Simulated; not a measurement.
# InAs (indium arsenide, wurtzite): relaxing the atoms, single point and phonons

The task, for InAs (indium arsenide, wurtzite): 3 runs in a chain (relaxing the atoms, single point and phonons).

Computed with an electronic-structure code (DFT r2SCAN, scalar-relativistic, plane waves, PAW, unless a step's input says otherwise).

**1. The system as given**

Symmetry: P6_3mc, No. 186, hexagonal system. The conventional cell has a = 4.274 Å, b = 4.274 Å, c = 7.025 Å, α = 90.00°, β = 90.00°, γ = 120.00°. In (site symmetry 3m) is surrounded by 4 As at 2.62 to 2.63 Å. As (site symmetry 3m) has 4 In at 2.62 to 2.63 Å in its first shell of neighbours.

As a file:

```xyz
4
Lattice="4.2742 0.0000 0.0000 -2.1371 3.7016 0.0000 0.0000 0.0000 7.0250" Properties=species:S:1:pos:R:3 pbc="T T T"
In    0.0000    2.4677    0.0000
In    2.1371    1.2339    3.5125
As    0.0000    2.4677    2.6330
As    2.1371    1.2339    6.1455
```

**2. Relaxing the atoms: InAs (indium arsenide, wurtzite), no spin**

The input, input.yaml:

```yaml
crystal:
  lattice:
    - [4.2742, 0.0, 0.0]
    - [-2.1371, 3.701565781, 0.0]
    - [0.0, 0.0, 7.025]
  atoms:
    - { symbol: In, position: [0.333333333, 0.666666667, 0.0] }
    - { symbol: In, position: [0.666666667, 0.333333333, 0.5] }
    - { symbol: As, position: [0.333333333, 0.666666667, 0.3748] }
    - { symbol: As, position: [0.666666667, 0.333333333, 0.8748] }
scf:
  occupations: { method: gaussian, width: 0.02 }
output:
  forces: true
  stress: true
  eigenvalues: true
  write_density: true
  write_potential: true
  elf: true
  volumetric_format: npy
hamiltonian:
  xc: r2scan
kpoints:
  mp_grid: { grid: [10, 10, 6] }
basis:
  ecutwfc: 480
relax:
  f_tol: 0.001
  max_steps: 50
```

Started as:

```console
$ dft run input.yaml --threads 4 --pin off --max-ram 9216MiB --backend cpu --events-out ev --progress --plain --runs-dir out
```

Log, shortened:

```text
Warning: basis.ecutwfc = 480 eV is below the records' recommended 500 eV, and the density's cutoff is lower with it unless basis.ecutrho_ratio is high enough to keep the records' density cutoff: compare with a run at a higher cutoff
Warning: output.stress: scf.convergence.dr2_threshold = 1e-9 eV (the default of a walk held to its f_tol) is looser than the 4e-10 eV advised for a printed stress (1e-10 eV for each atom of the cell: 4). What an SCF threshold leaves in a stress goes as its square root, and in the free [...]
Warning: RAYON_NUM_THREADS=4 ignored (pool sized by the plan → 4); use --threads N
[...]
Pseudopotentials: kind: paw
Pseudopotential: In, paw, valence charge 13, recommended cutoff 500 eV (meta_gga), In.paw
Pseudopotential: As, paw, valence charge 15, recommended cutoff 500 eV (meta_gga), As.paw
Functional definition: r2SCAN
[...]
Crystal: 4 atoms, lattice volume = 111.144 Å³
Basis set: ecut = 480 eV, 2671 PW (Γ), exchange–correlation on 128×128×216 points (64 copies of the dense FFT grid, shifted against one another)
Bands: 34, of which v1, the nominal top of the filled ones, is band 28 counted from 1 (27 counted from 0)
Symmetry: 12 space group operations
Space group: P63mc (ITA 186), of the structure as read, at distance tolerance 4.8e-5 Å
k-points: 56 of 600 (time reversal used)
[...]
SCF iter   1: F=—  HF=-20954.298917 eV  |F-HF|=—  |Δ(HF+E_count)|=         —  Δρ=6.01e-3  dr2=2.22e-2  dr2_τ=1.66e-2  ethr=1.77e-3  ⟨swp⟩=6.9  Hψ=8489  notcnv=0
[...]
relax step   1: F+E_penalty+E_count = -20954.31435452 eV  Δ(F+E_penalty+E_count) = +0.000e0 eV  max|allowed force component| = 2.950e-2 eV/Å  Δτ_max = 0.0000 Å  (7 SCF iters, dr2 threshold 1.00e-7 eV, accepted)
[...]
relax step   3: F+E_penalty+E_count = -20954.31446728 eV  Δ(F+E_penalty+E_count) = -2.915e-5 eV  max|allowed force component| = 1.021e-5 eV/Å  Δτ_max = 0.0010 Å  (4 SCF iters, dr2 threshold 1.42e-8 eV, accepted)
[...]
relax step   4: F+E_penalty+E_count = -20954.31446728 eV  Δ(F+E_penalty+E_count) = -1.466e-9 eV  max|allowed force component| = 4.641e-5 eV/Å  Δτ_max = 0.0000 Å  (3 SCF iters, accepted)
[...]
SCF iter   2: F=-20954.314467 eV  HF=-20954.314467 eV  |F-HF|=5.09e-11  |Δ(HF+E_count)|=  2.18e-11  Δρ=1.46e-7  dr2=3.59e-11  dr2_τ=3.54e-13  ethr=1.00e-12  ⟨swp⟩=5.7  Hψ=7731  notcnv=0
[...]
SCF converged after 2 iterations
Free energy (F): -20954.314467 eV
[...]
E sigma→0 (E₀):  -20954.314467 eV
Fermi energy:    7.733265 eV
[...]
--- Forces (eV/Å), atoms counted from 1 ---
  atom   1  In     0.00000000    -0.00000000    -0.00004579
  atom   2  In    -0.00000000     0.00000000    -0.00004579
  atom   3  As     0.00000000    -0.00000000     0.00004516
  atom   4  As     0.00000000     0.00000000     0.00004516
[...]
--- Stress (GPa, compression-positive) ---
        1.526400       0.000000       0.000000
        0.000000       1.526400       0.000000
        0.000000       0.000000       1.562008
  P = ⅓ Tr σ = 1.5383 GPa (15.383 kbar)
--- Band table (eV; the first three rows and the last of 56) ---
[...]
--- Relaxed structure (4 steps of the walk, 4 accepted, 0 SCFs on fresh bases) ---
  F+E_penalty+E_count = -20954.31446728 eV   max|allowed force component| = 4.641e-5 eV/Å
  atoms:
    - { symbol: In, position: [0.3333333333333333, 0.6666666666666666, 0.000271936049869306] }
    - { symbol: In, position: [0.6666666666666666, 0.3333333333333333, 0.5002719360498693] }
    - { symbol: As, position: [0.3333333333333333, 0.6666666666666666, 0.37452806395013066] }
    - { symbol: As, position: [0.6666666666666666, 0.3333333333333333, 0.8745280639501307] }
```

Run time: 52 s. Hardware: 4 threads of Arm Neoverse V1, shared host; peak memory 0.78 GiB.

The steps of the relaxation:

```
step  energy from step 1 (eV/cell)  largest force component (eV/Å)
   1                        0.0000                          0.0295
   2                       -0.0001                          0.0151
   3                       -0.0001                          0.0000
   4                       -0.0001                          0.0000
```

Step 1 is the start. The cutoff lies under the recommended one, as the log warns, so pressures carry a basis error.

Density in a lattice plane of the grid's cell (edges 4.27 and 7.03 Å, at 0.333 of the third edge), which holds In and As.

Ten even steps from '0' (0.02 e/Å³) to '9' (22.66 e/Å³):
```
00000000021000
00000000397200
00000000397200
00000000121000
00000000000000
00000000000000
00000000000000
00000000000000
00000000132100
00000000254200
00000000132100
00000000000000
00000000000000
00000000000000
00000000000000
00000000000000
00000000000000
00000000000000
00000000000000
00000000000000
```
Columns run along the first of these edges and rows up along the second, over one cell in 14 and 20 even steps from the bottom left corner. Atoms in the plane (fractional): In at (0.67, 0.50), As at (0.67, 0.87).

ELF in the same plane.

Ten even steps from ' ' (0.00) to '@' (0.72):
```
**--::::==##@@@@##++**%%@@@@
##==::--++%%@@%%==::::++@@@@
##==::::++%%@@%%==::::++%%@@
**--....==##%%%%##++**%%%%%%
==..    ::++%%@@@@@@@@@@@@##
::      ..--**%%@@@@@@%%##++
..        ::----------------
::........::::----::::----::
--======--------..    ::--::
==********==--::      ..----
**%%%%%%##++----..    ::----
##%%%%%%%%##==----::----::==
##%%%%%%%%##==--------::--++
**######**++==::::::::::--==
==++****++--::....    ....::
::--====--..              ..
..::::::::..              ..
::::::::::::::----====----::
--::::::--==**############++
==--::::--**%%@@%%%%%%@@@@%%
```
Columns run along the first of these edges and rows up along the second, over one cell in 14 and 20 even steps from the bottom left corner. Atoms in the plane (fractional): In at (0.67, 0.50), As at (0.67, 0.87).

Both are smooth fields of the valence electrons: close to the nuclei they are not physical.

Maxima of ELF outside the ion cores: 0.76 on the As–In line, 1.1 Å from As.

**3. Single point**

It takes the final geometry of step 2.

The input, input.yaml:

```yaml
crystal:
  lattice:
    - [4.2742000001, 0.0, 0.0]
    - [-2.1371, 3.7015657809, 0.0]
    - [0.0, 0.0, 7.025]
  atoms:
    - { symbol: In, position: [0.3333333333, 0.6666666667, 0.000271936] }
    - { symbol: In, position: [0.6666666667, 0.3333333333, 0.500271936] }
    - { symbol: As, position: [0.3333333333, 0.6666666667, 0.374528064] }
    - { symbol: As, position: [0.6666666667, 0.3333333333, 0.874528064] }
scf:
  occupations: { method: gaussian, width: 0.02 }
output:
  forces: true
  stress: true
  eigenvalues: true
  eigenstates: { kpoints: [[0.0, 0.0, 0.5], [0.0, 0.0, 0.0]] }
hamiltonian:
  xc: r2scan
kpoints:
  mp_grid: { grid: [10, 10, 6] }
basis:
  ecutwfc: 480
```

Started as:

```console
$ dft run input.yaml --threads 4 --pin off --max-ram 9216MiB --backend cpu --events-out ev --progress --plain --runs-dir out
```

Log, shortened:

```text
Warning: basis.ecutwfc = 480 eV is below the records' recommended 500 eV, and the density's cutoff is lower with it unless basis.ecutrho_ratio is high enough to keep the records' density cutoff: compare with a run at a higher cutoff
Warning: RAYON_NUM_THREADS=4 ignored (pool sized by the plan → 4); use --threads N
[...]
[... 4 set-up lines as earlier in the session ...]
[...]
Crystal: 4 atoms, lattice volume = 111.144 Å³
Basis set: ecut = 480 eV, 2671 PW (Γ), exchange–correlation on 128×128×216 points (64 copies of the dense FFT grid, shifted against one another)
Bands: 34, of which v1, the nominal top of the filled ones, is band 28 counted from 1 (27 counted from 0)
[... 2 set-up lines as earlier in the session ...]
k-points: 56 of 600 (time reversal used)
[...]
SCF iter   1: F=—  HF=-20954.299073 eV  |F-HF|=—  |Δ(HF+E_count)|=         —  Δρ=6.02e-3  dr2=2.23e-2  dr2_τ=1.66e-2  ethr=1.77e-3  ⟨swp⟩=6.9  Hψ=8486  notcnv=0
[...]
SCF iter   7: F=-20954.314467 eV  HF=-20954.314467 eV  |F-HF|=2.12e-9  |Δ(HF+E_count)|=   9.44e-8  Δρ=2.40e-6  dr2=6.08e-9  dr2_τ=1.96e-10  ethr=1.79e-10  ⟨swp⟩=9.0  Hψ=8142  notcnv=0
[...]
NSCF: frozen V_eff on 2 k-points
SCF converged after 7 iterations
Free energy (F): -20954.314467 eV
[...]
E sigma→0 (E₀):  -20954.314467 eV
Fermi energy:    7.733296 eV
[...]
--- Forces (eV/Å), atoms counted from 1 ---
  atom   1  In    -0.00000000    -0.00000000    -0.00004133
  atom   2  In     0.00000000     0.00000000    -0.00004133
  atom   3  As    -0.00000000    -0.00000000     0.00004083
  atom   4  As     0.00000000     0.00000000     0.00004083
[...]
--- Stress (GPa, compression-positive) ---
        1.526384       0.000000      -0.000000
        0.000000       1.526384       0.000000
       -0.000000      -0.000000       1.562021
  P = ⅓ Tr σ = 1.5383 GPa (15.383 kbar)
--- Band table (eV; the first three rows and the last of 56) ---
[...]
```

Wall time 14 s (4 threads of Arm Neoverse V1, shared host); peak memory 0.68 GiB.

[end of part 1 of 2]
